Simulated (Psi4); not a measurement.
# TaCl5 (tantalum pentachloride) at wB97X-V/def2-TZVP (density fitting, core potential)

Aim: the vertical ionisation energy of TaCl5 (tantalum pentachloride) at wB97X-V/def2-TZVP (density fitting, core potential), from 2 runs. 

The results are computed with Psi4 1.11.

2 further runs of the same task are left out: 1 that didn't finish, 1 set aside as unsound or not needed.

### 1 The system as given

TaCl5: 6 atoms, total charge 0, spin state singlet. SMILES: `Cl[Ta](Cl)(Cl)(Cl)Cl`. Geometry: relaxed at PBE0-D4/def2-TZVP.

Bond lengths: Cl1–Ta2 2.274 Å, Ta2–Cl3 2.320 Å, Ta2–Cl4 2.320 Å, Ta2–Cl5 2.274 Å, Ta2–Cl6 2.274 Å. Angles: Cl1–Ta2–Cl3 90.0°, Cl1–Ta2–Cl4 90.0°, Cl1–Ta2–Cl5 120.0°, Cl1–Ta2–Cl6 120.0°, Cl3–Ta2–Cl4 180.0°, Cl3–Ta2–Cl5 90.0°, Cl3–Ta2–Cl6 90.0°, Cl4–Ta2–Cl5 90.0°, Cl4–Ta2–Cl6 90.0°, Cl5–Ta2–Cl6 120.0°.

### 2 A single-point energy at wB97X-V/def2-TZVP (density fitting, core potential)

input.dat reads:

```
memory 2200 mb

molecule molecule1 {
  Cl
  Ta 1 2.273832
  Cl 2 2.320094 1 89.99851
  Cl 2 2.32009 1 89.99966 3 179.99404
  Cl 2 2.273793 1 119.99093 3 -90.00138
  Cl 2 2.273826 5 119.99948 3 -89.99877
  symmetry c1
  no_reorient
  no_com
}

set reference rks
set puream true
set e_convergence 1e-09
set d_convergence 1e-08
set scf_type df
set dft_radial_points 99
set dft_spherical_points 590

result, w = energy('wb97x-v/def2-TZVP', return_wfn=True)
print_variables()
```

Started as:

```sh
$ psi4 -i input.dat -o output.dat -n 1
```

output.dat:

```text
[...]
    !!!  WARNING: ECP capability is in beta. Please check occupations closely.  !!!
[...]
  Running in c1 symmetry.
[...]
  Nuclear repulsion =  687.025846906517700
[...]
  Multiplicity = 1
[...]
  Nalpha       = 49
  Nbeta        = 49
[...]
    Number of basis functions: 225
[...]
   @DF-RKS iter   1: -2357.75532591400179   -2.81583e-01   3.56723e-03 DIIS/ADIIS
[...]
   @DF-RKS iter  13: -2358.02466899854790   -1.72804e-11   3.48862e-09 DIIS
[...]
    Orbital Energies [Eh]
    ---------------------
    Doubly Occupied:
       1A   -101.549352     2A   -101.549346     3A   -101.549342
       4A   -101.524353     5A   -101.524347     6A     -9.590883
       7A     -9.590876     8A     -9.590870     9A     -9.566167
      10A     -9.566160    11A     -7.341667    12A     -7.341659
      13A     -7.341654    14A     -7.339244    15A     -7.339237
      16A     -7.339234    17A     -7.337971    18A     -7.337965
      19A     -7.337962    20A     -7.316148    21A     -7.316145
      22A     -7.314276    23A     -7.314275    24A     -7.314273
      25A     -7.314272    26A     -3.007307    27A     -1.739431
      28A     -1.739428    29A     -1.735692    30A     -0.991374
      31A     -0.970789    32A     -0.970781    33A     -0.958394
      34A     -0.943532    35A     -0.559997    36A     -0.545675
[...]
  @DF-RKS Final Energy: -2358.02466899854790
   => Energetics <=
    Nuclear Repulsion Energy =            687.0258469065176996
    One-Electron Energy =               -4642.8401127977849683
    Two-Electron Energy =                1708.4443011680409654
    DFT Exchange-Correlation Energy =    -111.0443018128032833
    Empirical Dispersion Energy =           0.0000000000000000
    VV10 Nonlocal Energy =                  0.3895975374820641
    Total Energy =                      -2358.0246689985478952
[...]
 Multipole Moments:
 ------------------------------------------------------------------------------------
     Multipole            Electronic (a.u.)      Nuclear  (a.u.)        Total (a.u.)
 ------------------------------------------------------------------------------------
 L = 1.  Multiply by 2.5417464519 to convert [e a0] to [Debye]
 Dipole X            :          0.0013353           -0.0013973           -0.0000619
 Dipole Y            :          0.0009715           -0.0009318            0.0000397
 Dipole Z            :          0.0012204           -0.0010966            0.0001238
 Magnitude           :                                                    0.0001440
[...]
```

Wall time 2.2 min (1 thread of Intel Xeon Platinum 8223CL at 3.00GHz (Skylake/Cascade Lake), shared host); peak memory 1.9 GiB.

### 3 The doublet cation, same level

job.inp reads:

```
memory 2200 mb

molecule molecule1 {
  1 2
  Cl    -0.945870    -1.732280     1.129070
  Ta    -0.000010     0.000020     0.000000
  Cl     0.088620    -1.299730    -1.919800
  Cl    -0.088890     1.299790     1.919770
  Cl     2.262070     0.225440    -0.048090
  Cl    -1.315920     1.506750    -1.080940
  units angstrom
  symmetry c1
  no_reorient
  no_com
}

set basis def2-TZVP
set reference uks
set puream true
set e_convergence 1e-09
set d_convergence 1e-08
set scf_type df
set dft_radial_points 99
set dft_spherical_points 590
set maxiter 100

energy_value, wavefunction = energy('wb97x-v', return_wfn=True)
print_variables()
```

Started as:

```sh
$ psi4 job.inp job.out -n 1
```

job.out:

```text
[...]
    !!!  WARNING: ECP capability is in beta. Please check occupations closely.  !!!
[...]
  Running in c1 symmetry.
[...]
  Nuclear repulsion =  687.025809757522211
[...]
  Multiplicity = 2
[...]
  Nalpha       = 49
  Nbeta        = 48
[...]
    Number of basis functions: 225
[...]
   @DF-UKS iter   1: -2357.32859646474390    2.11908e-01   3.38366e-03 DIIS/ADIIS
[...]
   @DF-UKS iter  41: -2357.59987877810272   -9.23137e-11   9.31631e-09 DIIS
[...]
   @S^2 Observed:                7.697938010E-01
[...]
    Orbital Energies [Eh]
    ---------------------
    Alpha Occupied:
       1A   -101.811412     2A   -101.738297     3A   -101.738247
       4A   -101.721080     5A   -101.721066     6A     -9.849132
       7A     -9.777757     8A     -9.777709     9A     -9.761206
      10A     -9.761191    11A     -7.606493    12A     -7.597043
      13A     -7.594303    14A     -7.531545    15A     -7.531492
      16A     -7.526097    17A     -7.526050    18A     -7.524092
      19A     -7.524046    20A     -7.512037    21A     -7.512026
      22A     -7.509404    23A     -7.509391    24A     -7.508765
      25A     -7.508747    26A     -3.188597    27A     -1.922530
      28A     -1.918434    29A     -1.918398    30A     -1.225988
      31A     -1.171175    32A     -1.149285    33A     -1.142403
      34A     -1.135826    35A     -0.768998    36A     -0.759998
[...]
  @DF-UKS Final Energy: -2357.59987877810272
   => Energetics <=
    Nuclear Repulsion Energy =            687.0258097575222109
    One-Electron Energy =               -4623.5504120331079321
    Two-Electron Energy =                1689.3904593072034004
    DFT Exchange-Correlation Energy =    -110.8531271088137800
    Empirical Dispersion Energy =           0.0000000000000000
    VV10 Nonlocal Energy =                  0.3873912990929788
    Total Energy =                      -2357.5998787781027204
[...]
 Multipole Moments:
 ------------------------------------------------------------------------------------
     Multipole            Electronic (a.u.)      Nuclear  (a.u.)        Total (a.u.)
 ------------------------------------------------------------------------------------
 L = 1.  Multiply by 2.5417464519 to convert [e a0] to [Debye]
 Dipole X            :         -0.3614580            0.0000756           -0.3613824
 Dipole Y            :         -0.6606618           -0.0004724           -0.6611342
 Dipole Z            :          0.4311921            0.0003213            0.4315133
 Magnitude           :                                                    0.8682738
[...]
```

Wall time 7.4 min (1 thread of Intel Xeon Platinum 8223CL at 3.00GHz (Skylake/Cascade Lake), shared host); peak memory 1.9 GiB.

### 4 What came out

At wB97X-V/def2-TZVP (density fitting, core potential):

| quantity | value |
| --- | --- |
| singlet TaCl5: total energy | -2358.02467 Eh |
| singlet TaCl5: dipole moment | 0.00 D |
| singlet TaCl5: HOMO energy | -11.57 eV |
| singlet TaCl5: LUMO energy | -1.73 eV |
| singlet TaCl5: HOMO–LUMO gap | 9.83 eV |
| doublet cation: total energy | -2357.59988 Eh |
| doublet cation: HOMO energy (highest over α and β) | -16.03 eV |
| doublet cation: LUMO energy (lowest over α and β) | -11.51 eV |
| doublet cation: ⟨S²⟩ | 0.770 |
| vertical ionisation energy (to the doublet cation) | 11.559 eV |

What this shows: Removing an electron at fixed nuclei costs 11.56 eV (267 kcal/mol). The negative HOMO energy of the first species, 11.57 eV, lies 0.01 eV above that difference.
